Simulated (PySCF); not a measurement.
# C₅H₅BrS+ (doublet): reorganisation energies


Computed with PySCF 2.14.0 and routines of our own; the level stands in each step. Atoms count from 0.

## (1) The system as given

12 atoms, charge 1, multiplicity 2; geometry from: BHandHLYP/cc-pVDZ.

## (2) Relaxation after adding or removing an electron: UKS BHandHLYP/cc-pVDZ

What the job is given:

```
{"job": {"kind": "ionopt", "ions": [1], "xc": "BHandHLYP", "basis": "cc-pVDZ", "grid": 1}, "charge": 1, "multiplicity": 2}
S      3.756113    -0.121672    -0.234922
C      2.132413    -0.154954    -0.332418
C      1.241327     0.298239     0.705507
C     -0.107150     0.282614     0.651558
C     -0.921118    -0.186572    -0.446199
C     -2.253899    -0.196558    -0.487760
Br    -3.390681     0.404753     0.888838
H      1.671210    -0.544746    -1.239757
H      1.721287     0.681578     1.599493
H     -0.647889     0.658052     1.513924
H     -0.429140    -0.572535    -1.332949
H     -2.803117    -0.563248    -1.344355
```

Level: UKS BHandHLYP/cc-pVDZ geometry optimisation of the ion from the geometry of its parent, gas phase.

Launch:

```bash
$ OMP_NUM_THREADS=1 python excited_run.py task.json out
```

One launch serves the whole session: the jobs run in the order shown.

The log of the run:

```text
step       E/Eh        max force   <S^2>
  0   -3165.36312565   0.100974   0.8569
  1   -3165.37441353   0.016793   0.8908
  2   -3165.37443441   0.005267   0.8909
  3   -3165.37518930   0.002597   0.8914
  4   -3165.37540940   0.003388   0.8932
  5   -3165.37539799   0.002966   0.8905
  6   -3165.37550185   0.000985   0.8914
  7   -3165.37549258   0.001599   0.8923
  8   -3165.37551249   0.000563   0.8919
  9   -3165.37550697   0.000752   0.8916
 10   -3165.37551554   0.000274   0.8916
optimisation converged
```

Wall time 2.6 min (1 thread of Arm Neoverse V2, shared host); peak memory 0.64 GiB.

From this job:

```tsv
quantity	value
geometry moved (RMSD)	0.046 Å
⟨S²⟩	0.892
```

Bonds of the start that changed most:

```tsv
bond	start (Å)	end (Å)
C5–Br6	1.884	1.825
C2–C3	1.350	1.403
C3–C4	1.445	1.393
C4–C5	1.333	1.380
S0–C1	1.627	1.666
C1–C2	1.441	1.405
```

Mulliken spin populations:

```tsv
atom	value (e)
S0	0.62
C1	-0.33
C2	0.33
C3	0.00
C4	0.01
C5	0.28
Br6	0.10
H7	0.01
H8	-0.01
H9	0.00
H10	0.00
H11	-0.01
```

## (3) Relaxation after adding or removing an electron (C5H5BrS− (doublet)): UKS BHandHLYP/cc-pVDZ

Settings changed since step 2:

```diff
@@ -1,2 +1,2 @@
-{"job": {"kind": "ionopt", "ions": [1], "xc": "BHandHLYP", "basis": "cc-pVDZ", "grid": 1}, "charge": 1, "multiplicity": 2}
+{"job": {"kind": "ionopt", "ions": [-1], "xc": "BHandHLYP", "basis": "cc-pVDZ", "grid": 1}, "charge": -1, "multiplicity": 2}
 S      3.756113    -0.121672    -0.234922
```

Method: UKS BHandHLYP/cc-pVDZ geometry optimisation of the ion from the geometry of its parent, gas phase.

The log of the run:

```text
step       E/Eh        max force   <S^2>
  0   -3165.71528918   0.082257   0.7925
  1   -3165.72813087   0.014883   0.8069
  2   -3165.72831966   0.009158   0.8068
  3   -3165.72870601   0.005592   0.8053
  4   -3165.72883235   0.001932   0.8050
  5   -3165.72876901   0.004209   0.8050
  6   -3165.72885456   0.001701   0.8052
  7   -3165.72886793   0.000768   0.8050
  8   -3165.72886736   0.000885   0.8052
  9   -3165.72887475   0.000237   0.8051
optimisation converged
```

Run time: 2 min. Hardware: 1 thread of Arm Neoverse V2, shared host; peak memory 0.77 GiB.

In short:

```tsv
quantity	value
geometry moved (RMSD)	0.061 Å
⟨S²⟩	0.805
```

Bonds of the start that changed most:

```tsv
bond	start (Å)	end (Å)
S0–C1	1.627	1.700
C1–C2	1.441	1.388
C2–C3	1.350	1.402
C3–C4	1.445	1.409
C5–Br6	1.884	1.914
C4–C5	1.333	1.356
```

## (4) Reorganisation energies (C5H5BrS): UKS BHandHLYP/cc-pVDZ

Settings changed since step 3:

```diff
@@ -1,2 +1,2 @@
-{"job": {"kind": "ionopt", "ions": [-1], "xc": "BHandHLYP", "basis": "cc-pVDZ", "grid": 1}, "charge": -1, "multiplicity": 2}
+{"job": {"kind": "reorg", "ions": [1, -1], "xc": "BHandHLYP", "basis": "cc-pVDZ", "grid": 1}, "charge": 0, "multiplicity": 1}
 S      3.756113    -0.121672    -0.234922
```

Method: UKS BHandHLYP/cc-pVDZ four-point reorganisation energy, gas phase.

The log of the run:

```text
final grid: 51912 points
cycle   1  E = -3165.6127692656  dE =  1.559e-01  |g| = 4.039e-01  |ddm| = 6.470e+00
cycle   2  E = -3165.5884530492  dE =  2.432e-02  |g| = 5.446e-01  |ddm| = 1.846e+00
cycle   3  E = -3165.6784717767  dE = -9.002e-02  |g| = 4.275e-02  |ddm| = 1.034e+00
cycle   4  E = -3165.6790808022  dE = -6.090e-04  |g| = 3.028e-02  |ddm| = 1.509e-01
cycle   5  E = -3165.6793344960  dE = -2.537e-04  |g| = 1.222e-02  |ddm| = 6.722e-02
cycle   6  E = -3165.6793801975  dE = -4.570e-05  |g| = 2.370e-03  |ddm| = 2.360e-02
cycle   7  E = -3165.6793834952  dE = -3.298e-06  |g| = 1.278e-03  |ddm| = 9.157e-03
cycle   8  E = -3165.6793840814  dE = -5.861e-07  |g| = 4.886e-04  |ddm| = 3.213e-03
cycle   9  E = -3165.6793841601  dE = -7.874e-08  |g| = 1.450e-04  |ddm| = 1.126e-03
cycle  10  E = -3165.6793841662  dE = -6.123e-09  |g| = 3.581e-05  |ddm| = 3.806e-04
cycle  11  E = -3165.6793841666  dE = -4.065e-10  |g| = 1.043e-05  |ddm| = 8.325e-05
converged SCF energy = -3165.6793841666

hole transfer: vertical 8.5013 eV, relaxation of the ion converged
  adiabatic 8.2687 eV, lambda(ion) 0.2326, lambda(parent) 0.2402, total 0.4728 eV

electron transfer: vertical 1.0771 eV, relaxation of the ion converged
  adiabatic 1.3467 eV, lambda(ion) 0.2696, lambda(parent) 0.2748, total 0.5444 eV
```

Run time: 4.5 s. Hardware: 1 thread of Arm Neoverse V2, shared host; peak memory 0.7 GiB.

## (5) Summary of results

| quantity | value |
| --- | --- |
| geometry moved (RMSD) (step 2, UKS BHandHLYP/cc-pVDZ) | 0.046 Å |
| geometry moved (RMSD) (step 3, UKS BHandHLYP/cc-pVDZ) | 0.061 Å |
| hole reorganisation energy (step 4, UKS BHandHLYP/cc-pVDZ) | 0.4728 eV |
| electron reorganisation energy (step 4, UKS BHandHLYP/cc-pVDZ) | 0.5444 eV |

What this shows: In step 2 the state is spin-contaminated. In step 2 (relaxation after adding or removing an electron), among the bonds C5–Br6 changes most, from 1.884 to 1.825 Å. In step 3 (relaxation after adding or removing an electron), among the bonds S0–C1 changes most, from 1.627 to 1.700 Å. Steps that list no spin-orbit terms leave them out, which matters at and beside the heavy atoms. In step 4 the cation is spin-contaminated.
